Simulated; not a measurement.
# PtW12: the cost of one run

Method: DFT LDA, scalar-relativistic, plane waves, PAW.

The COD cell was measured well above room temperature, so it is larger than a cold one.

## 1. The system as given

Symmetry: Im-3m, No. 229, cubic system. Conventional cell: a = 3.195 Å, b = 3.195 Å, c = 3.195 Å, α = 90.00°, β = 90.00°, γ = 90.00°. Around W (site symmetry m-3m) lie 8 W at 2.77 Å.

As a file:

```xyz
1
Lattice="-1.5973 1.5973 1.5973 1.5973 -1.5973 1.5973 1.5973 1.5973 -1.5973" Properties=species:S:1:pos:R:3 pbc="T T T"
W     0.0000    0.0000    0.0000
```

Source of the structure: the Crystallography Open Database.

## 11. The grid

Atoms count from 1 in the order of the input.

Pt is moved over the surface cell; relaxed at each place: the height of the adsorbate's atoms; substrate rigid; the origin of the map has the adsorbate above W9.

- position of Pt13 along the first surface vector, from above W9: 6 values from 0.000 to 0.833, periodic
- position of Pt13 along the second surface vector, from above W9: 6 values from 0.000 to 0.833, periodic

Relaxed at each point: the height of the adsorbate's atoms; substrate rigid. Points are written as (first, second).

The two vectors of the plane (Å): (2.716, 0.000, 0.000); (-0.905, 2.561, 0.000).

(The set-up runs are not shown.)

## 12. The run at (0/6, 0/6) of the map's two axes

Contents of input.yaml:

```yaml
crystal:
  lattice:
    - [5.4319816376, 0.0, 0.0]
    - [-1.8106605459, 5.1213214017, 0.0]
    - [0.0, 0.0, 19.7903917603]
  atoms:
    - { symbol: W, position: [0.25, 0.25, 0.2021182829] }
    - { symbol: W, position: [0.25, 0.75, 0.2021182829] }
    - { symbol: W, position: [0.75, 0.25, 0.2021182829] }
    - { symbol: W, position: [0.75, 0.75, 0.2021182829] }
    - { symbol: W, position: [0.0, 0.0, 0.3105119034] }
    - { symbol: W, position: [0.0, 0.5, 0.3105119034] }
    - { symbol: W, position: [0.5, 0.0, 0.3105119034] }
    - { symbol: W, position: [0.5, 0.5, 0.3105119034] }
    - { symbol: W, position: [0.25, 0.25, 0.4189099367] }
    - { symbol: W, position: [0.25, 0.75, 0.4189099367] }
    - { symbol: W, position: [0.75, 0.25, 0.4189099367] }
    - { symbol: W, position: [0.75, 0.75, 0.4189099367] }
    - { symbol: Pt, position: [0.25, 0.25, 0.5694880575] }
basis:
  ecutwfc: 420
kpoints:
  mp_grid: { grid: [5, 5, 1] }
hamiltonian:
  xc: lda
  pseudopotentials: { kind: paw, paw: { folder: soft_1 } }
scf:
  occupations: { method: gaussian, width: 0.1 }
output:
  forces: true
  eigenvalues: true
relax:
  adjacent_minimum: "off"
  f_tol: 0.025
  max_steps: 16
  constraints:
    - { sites: [0, 1, 2, 3, 4, 5, 6, 7, 8, 9, 10, 11] }
    - { sites: [12], fix: xy }
efield:
  axis: 3
  dipole_correction: true
  ramp_width: 0.04
```

Started as:

```bash
dft run input.yaml --threads 4 --pin off --max-ram 12288MiB --backend cpu --events-out ev --progress --plain --runs-dir out
```

What time and memory should one allow on 4 threads of Arm Neoverse N1, shared host?

About 4.1 min, with a peak of 1.6 GiB.
